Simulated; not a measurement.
# BiW (zincblende): how the settings move a single-point run

Question: which choices in the input matter for BiW (zincblende)?

Program: an electronic-structure code. Level of theory: reference: DFT r2SCAN, scalar-relativistic, plane waves, PAW. These are calculated values, not measurements.

2 further runs of the same task are left out: 1 that didn't finish, 1 set aside as unsound or not needed. Runs told in other sessions of the task aren't counted.

### Step 1. The system as given

The structure is cubic, space group F-43m (No. 216). The conventional cell has a = 6.288 Å, b = 6.288 Å, c = 6.288 Å, α = 90.00°, β = 90.00°, γ = 90.00°. W (site symmetry -43m) has 4 Bi at 2.72 Å in its first shell of neighbours. Bi (site symmetry -43m) has 4 W at 2.72 Å in its first shell of neighbours.

Coordinates:

```cif
data_structure
_symmetry_space_group_name_H-M 'F-43m'
_symmetry_Int_Tables_number 216
_cell_length_a 6.2875
_cell_length_b 6.2875
_cell_length_c 6.2875
_cell_angle_alpha 90.000
_cell_angle_beta 90.000
_cell_angle_gamma 90.000
_cell_volume 248.57
loop_
_atom_site_label
_atom_site_type_symbol
_atom_site_symmetry_multiplicity
_atom_site_Wyckoff_symbol
_atom_site_fract_x
_atom_site_fract_y
_atom_site_fract_z
_atom_site_occupancy
W1 W 4 a 0.00000 0.00000 0.00000 1
Bi1 Bi 4 d 0.25000 0.25000 0.75000 1
```

### Step 2. Baseline

Contents of input.yaml:

```yaml
crystal:
  lattice:
    - [0.0, 3.1437678557, 3.1437678557]
    - [3.1437678557, 0.0, 3.1437678557]
    - [3.1437678557, 3.1437678557, 0.0]
  atoms:
    - { symbol: W, position: [0.0, 0.0, 0.0] }
    - { symbol: Bi, position: [0.25, 0.25, 0.25] }
basis:
  ecutwfc: 500
  ecutrho_ratio: 4
kpoints:
  mp_grid: { grid: [10, 10, 10] }
hamiltonian:
  xc: r2scan
scf:
  occupations: { method: gaussian, width: 0.05 }
output:
  forces: true
  stress: true
  eigenvalues: true
```

Launch:

```
$ dft run input.yaml --threads 2 --pin off --max-ram 2662MiB --backend cpu --events-out ev --progress --plain --runs-dir out
```

From the output:

```text
[...]
Basis set: ecut = 500 eV, 1591 PW (Γ), exchange–correlation on 144×144×144 points (64 copies of the dense FFT grid, shifted against one another)
[...]
k-points: 47 of 1000 (time reversal used)
[...]
SCF iter   1: F=—  HF=-22803.615640 eV  |F-HF|=—  |Δ(HF+E_count)|=         —  Δρ=6.47e-3  dr2=2.20e-2  dr2_τ=2.77e-2  ethr=1.77e-3  ⟨swp⟩=6.3  Hψ=4579  notcnv=0
preconditioner: auto → LDOS  [metal: Δε(μ)=0.007 eV  Ē_g=6.375 eV  σ=0.050 eV  W_gap=0.08  n_scr=14 (ndim 8)  ℏωp=15.6 eV  f_vac=0.015  D(μ)=12.32/eV (n_scr^D=228)  β→1.0]
SCF iter   2: F=—  HF=-22803.646390 eV  |F-HF|=—  |Δ(HF+E_count)|=   3.08e-2  Δρ=2.82e-3  dr2=4.54e-3  dr2_τ=4.39e-4  ethr=7.58e-5  ⟨swp⟩=2.1  Hψ=1978  notcnv=0
[...]
SCF iter   7: F=—  HF=-22803.647942 eV  |F-HF|=—  |Δ(HF+E_count)|=   1.39e-5  Δρ=2.82e-5  dr2=8.44e-7  dr2_τ=5.15e-8  ethr=6.90e-8  ⟨swp⟩=2.0  Hψ=1106  notcnv=0
SCF iter   8: F=-22803.647942 eV  HF=-22803.647942 eV  |F-HF|=7.19e-9  |Δ(HF+E_count)|=   4.94e-8  Δρ=3.54e-6  dr2=1.25e-8  dr2_τ=4.14e-10  ethr=3.45e-10  ⟨swp⟩=4.4  Hψ=4032  notcnv=0
[...]
SCF converged after 8 iterations
Free energy (F): -22803.647942 eV
[...]
E sigma→0 (E₀):  -22803.640576 eV
[...]
Fermi energy:    10.297592 eV
[...]
  P = ⅓ Tr σ = 0.0004 GPa (0.004 kbar)
[...]
```

It took 7.1 s on 2 threads of Arm Neoverse V2, shared host; peak memory 0.58 GiB.

### Step 3. Changed: mp_grid.grid [8, 8, 8], dr2_threshold 1.0e-06

Changes to input.yaml since step 2:

```diff
@@ -12,3 +12,3 @@
 kpoints:
-  mp_grid: { grid: [10, 10, 10] }
+  mp_grid: { grid: [8, 8, 8] }
 hamiltonian:
@@ -17,2 +17,3 @@
   occupations: { method: gaussian, width: 0.05 }
+  convergence: { dr2_threshold: 1.0e-06 }
 output:
@@ -20,2 +21,5 @@
   stress: true
-  eigenvalues: true
+  write_density: true
+  write_potential: true
+  elf: true
+  volumetric_format: npy
```

Launch:

```
$ dft run input.yaml --threads 2 --pin off --max-ram 2662MiB --backend cpu --events-out ev --progress --plain --runs-dir out
```

Output (excerpt; [...] marks lines left out):

```text
Warning: scf.convergence.dr2_threshold = 1e-6 eV is looser than this run's default, which is 1e-7 eV or tighter. The error in the forces grows as the threshold's square root, so leave the key out unless less accurate forces are enough
Warning: output.stress: scf.convergence.dr2_threshold = 1e-6 eV is looser than the 2e-10 eV advised for a printed stress (1e-10 eV for each atom of the cell: 2). What an SCF threshold leaves in a stress goes as its square root, and in the free energy as the threshold itself, and one [...]
Warning: RAYON_NUM_THREADS=2 ignored (pool sized by the plan → 2); use --threads N
[...]
Pseudopotentials: kind: paw
Pseudopotential: W, paw, valence charge 14, recommended cutoff 500 eV (meta_gga), W.paw
Pseudopotential: Bi, paw, valence charge 15, recommended cutoff 500 eV (meta_gga), Bi.paw
Functional definition: r2SCAN
[...]
Crystal: 2 atoms, lattice volume = 62.141 Å³
Basis set: ecut = 500 eV, 1591 PW (Γ), exchange–correlation on 144×144×144 points (64 copies of the dense FFT grid, shifted against one another)
Bands: 19, of which v1, the nominal top of the filled ones, is band 15 counted from 1 (14 counted from 0)
Symmetry: 24 space group operations
Space group: F-43m (ITA 216), of the structure as read, at distance tolerance 4.0e-5 Å
k-points: 29 of 512 (time reversal used)
[...]
SCF iter   1: F=—  HF=-22803.612218 eV  |F-HF|=—  |Δ(HF+E_count)|=         —  Δρ=6.27e-3  dr2=2.20e-2  dr2_τ=2.82e-2  ethr=1.77e-3  ⟨swp⟩=6.2  Hψ=2852  notcnv=0
[...]
SCF iter   8: F=-22803.643594 eV  HF=-22803.643594 eV  |F-HF|=1.05e-8  |Δ(HF+E_count)|=   6.96e-8  Δρ=4.59e-6  dr2=1.98e-8  dr2_τ=5.73e-10  ethr=3.45e-9  ⟨swp⟩=12.1  Hψ=4562  notcnv=0
[...]
SCF converged after 8 iterations
Free energy (F): -22803.643594 eV
[...]
E sigma→0 (E₀):  -22803.635666 eV
Entropy (-TS):   -0.015856 eV (-7.928 meV/atom)
Fermi energy:    10.301209 eV
[...]
--- Forces (eV/Å), atoms counted from 1 ---
  atom   1  W      0.00000000    -0.00000000    -0.00000000
  atom   2  Bi    -0.00000000     0.00000000    -0.00000000
[...]
--- Stress (GPa, compression-positive) ---
        0.016627       0.000000      -0.000000
       -0.000000       0.016627      -0.000000
       -0.000000      -0.000000       0.016627
  P = ⅓ Tr σ = 0.0166 GPa (0.166 kbar)
--- Band table (eV; the first three rows and the last of 29) ---
  k-point 0: bands = ["-65.4958", "-29.1703", "-29.1703", "-29.1703", "-12.8109", "-12.8109", "-12.8109", "-12.7667", "-12.7667", "-1.9792", "7.4173", "7.4173", "7.4173", "10.1871", "10.1871", "12.4765", "16.1499", "16.1499", "16.1499"]
[...]
```

It took 6.1 s on 2 threads of Arm Neoverse V2, shared host; peak memory 0.55 GiB.

Changing the k-point mesh and convergence setting moves the energy by +2.2 meV/atom. The energy is not variational in the mesh, so the sign tells nothing. The other settings changed steer the path, not the converged energy, so the shift is the mesh's.

### Step 4. Changed: occupations.method fermi_dirac, occupations.width 0.01, mixing.algorithm anderson, mixing.beta 0.5, mixing.ndim 8

Changes to input.yaml since step 2:

```diff
@@ -16,3 +16,4 @@
 scf:
-  occupations: { method: gaussian, width: 0.05 }
+  occupations: { method: fermi_dirac, width: 0.01 }
+  mixing: { algorithm: anderson, beta: 0.5, ndim: 8 }
 output:
@@ -20,2 +21 @@
   stress: true
-  eigenvalues: true
```

Launch:

```
$ dft run input.yaml --threads 2 --pin off --max-ram 2662MiB --backend cpu --events-out ev --progress --plain --runs-dir out
```

Output (excerpt; [...] marks lines left out):

```text
Warning: RAYON_NUM_THREADS=2 ignored (pool sized by the plan → 2); use --threads N
[...]
[... 4 set-up lines as earlier in the session ...]
[...]
Crystal: 2 atoms, lattice volume = 62.141 Å³
Basis set: ecut = 500 eV, 1591 PW (Γ), exchange–correlation on 144×144×144 points (64 copies of the dense FFT grid, shifted against one another)
Bands: 19, of which v1, the nominal top of the filled ones, is band 15 counted from 1 (14 counted from 0)
[... 2 set-up lines as earlier in the session ...]
k-points: 47 of 1000 (time reversal used)
[...]
SCF iter   1: F=—  HF=-22803.609103 eV  |F-HF|=—  |Δ(HF+E_count)|=         —  Δρ=6.53e-3  dr2=2.22e-2  dr2_τ=2.77e-2  ethr=1.77e-3  ⟨swp⟩=7.1  Hψ=4593  notcnv=0
[...]
SCF iter  10: F=-22803.641921 eV  HF=-22803.641921 eV  |F-HF|=5.87e-8  |Δ(HF+E_count)|=   2.08e-7  Δρ=1.07e-5  dr2=6.11e-8  dr2_τ=3.12e-9  ethr=3.45e-10  ⟨swp⟩=4.8  Hψ=2979  notcnv=0
[...]
SCF converged after 10 iterations
Stability not checked: this state was not tested for a lower state beside it, because the mixer in use, unlike msr1, does not test its closes by its own steps (another_mixer; see scf.mixing.algorithm and scf.lower_state_search)
Free energy (F): -22803.641921 eV
[...]
E sigma→0 (E₀):  -22803.639531 eV
Entropy (-TS):   -0.004781 eV (-2.391 meV/atom)
Fermi energy:    10.302471 eV
[...]
--- Forces (eV/Å), atoms counted from 1 ---
  atom   1  W      0.00000000    -0.00000000     0.00000000
  atom   2  Bi    -0.00000000     0.00000000    -0.00000000
[...]
--- Stress (GPa, compression-positive) ---
        0.000068       0.000000      -0.000000
       -0.000000       0.000068      -0.000000
        0.000000      -0.000000       0.000068
  P = ⅓ Tr σ = 0.0001 GPa (0.001 kbar)
```

It took 7.6 s on 2 threads of Arm Neoverse V2, shared host; peak memory 0.58 GiB.

Changing the smearing and mixing moves the energy by +0.5 meV/atom (σ→0 values). Mixing only sets the path, so the shift comes from the other change. Cost: 10 SCF cycles against 8.

### Step 5. Variant: ecutwfc 44.1 Ry, scf.algorithm direct_min

Changes to input.yaml since step 2:

```diff
@@ -9,3 +9,3 @@
 basis:
-  ecutwfc: 500
+  ecutwfc: "44.1 Ry"
   ecutrho_ratio: 4
@@ -17,2 +17,3 @@
   occupations: { method: gaussian, width: 0.05 }
+  algorithm: direct_min
 output:
@@ -20,2 +21 @@
   stress: true
-  eigenvalues: true
```

Launch:

```
$ dft run input.yaml --threads 2 --pin off --max-ram 2662MiB --backend cpu --events-out ev --progress --plain --runs-dir out
```

Output (excerpt; [...] marks lines left out):

```text
Warning: RAYON_NUM_THREADS=2 ignored (pool sized by the plan → 2); use --threads N
[...]
[... 4 set-up lines as earlier in the session ...]
[...]
Crystal: 2 atoms, lattice volume = 62.141 Å³
Basis set: ecut = 600.0110667240353 eV, 2085 PW (Γ), exchange–correlation on 144×144×144 points (64 copies of the dense FFT grid, shifted against one another)
Bands: 19, of which v1, the nominal top of the filled ones, is band 15 counted from 1 (14 counted from 0)
[... 2 set-up lines as earlier in the session ...]
k-points: 47 of 1000 (time reversal used)
[...]
SCF converged after 5 iterations
Stability not checked: this state was not tested for a lower state beside it, because a direct minimisation reached the state, and no test of it is asked (direct_minimisation; see scf.lower_state_search)
Free energy (F): -22803.650318 eV
[...]
E sigma→0 (E₀):  -22803.642952 eV
Entropy (-TS):   -0.014732 eV (-7.366 meV/atom)
Fermi energy:    10.297671 eV
[...]
--- Forces (eV/Å), atoms counted from 1 ---
  atom   1  W      0.00000000    -0.00000000    -0.00000000
  atom   2  Bi    -0.00000000     0.00000000    -0.00000000
[...]
--- Stress (GPa, compression-positive) ---
       -0.000152       0.000000       0.000000
       -0.000000      -0.000152      -0.000000
       -0.000000      -0.000000      -0.000152
  P = ⅓ Tr σ = -0.0002 GPa (-0.002 kbar)
--- Band table (eV; the first three rows and the last of 47) ---
  k-point 0: bands = ["-65.5017", "-29.1755", "-29.1755", "-29.1755", "-12.8118", "-12.8118", "-12.8118", "-12.7676", "-12.7676", "-1.9799", "7.4141", "7.4141", "7.4141", "10.1875", "10.1875", "12.4757", "16.1466", "16.1466", "16.1466"]
[...]
```

It took 19 s on 2 threads of Arm Neoverse V2, shared host; peak memory 0.62 GiB.

Changing the cutoff and solver moves the energy by -1.2 meV/atom. More plane waves (600.011 against 500 eV) lower the energy, so the reference carries at least that much basis error. Cost: 5 SCF cycles against 8, 19 s against 7.1 s.

### Step 6. Comparison

```csv
run,ending,energy change,pressure (GPa),gap (eV),force (eV/Å),cycles,time
reference,converged,0,0.0,0.00,0.00,8,7.1 s
"1: mp_grid.grid [8, 8, 8], dr2_threshold 1.0e-06",converged,+2.2 meV/atom,0.0,0.00,0.00,8,6.1 s
"2: occupations.method fermi_dirac, occupations.width 0.01, mixing.algorithm anderson, mixing.beta 0.5, mixing.ndim 8",converged,+0.5 meV/atom (σ→0),0.0,0.00,0.00,10,7.6 s
"3: ecutwfc 44.1 Ry, scf.algorithm direct_min",converged,-1.2 meV/atom,0.0,0.00,0.00,5,19 s
```

Times don't compare one to one where runs were asked for different outputs or read a saved state (see the inputs); cycles may leave out searches for a lower state.

Residual by cycle in the longest SCF loop of each run; runs are numbered as in the table. The quantity is the density residual dr2, in eV.

```csv
cycle,reference,run 1,run 2,run 3
1,0.022,0.022,0.0222,0.022
2,0.00454,0.0042,0.00865,0.00351
3,0.00263,0.00255,0.00464,1.2e-4
4,7.2e-4,7.6e-4,0.00267,3.1e-7
5,3.6e-4,3.9e-4,8.0e-4,3.3e-8
6,2.0e-5,2.3e-5,1.3e-4,-
7,8.4e-7,1.1e-6,1.7e-5,-
8,1.2e-8,2.0e-8,2.0e-6,-
9,-,-,2.2e-7,-
10,-,-,6.1e-8,-
```

The table holds what each change does; none stands out.
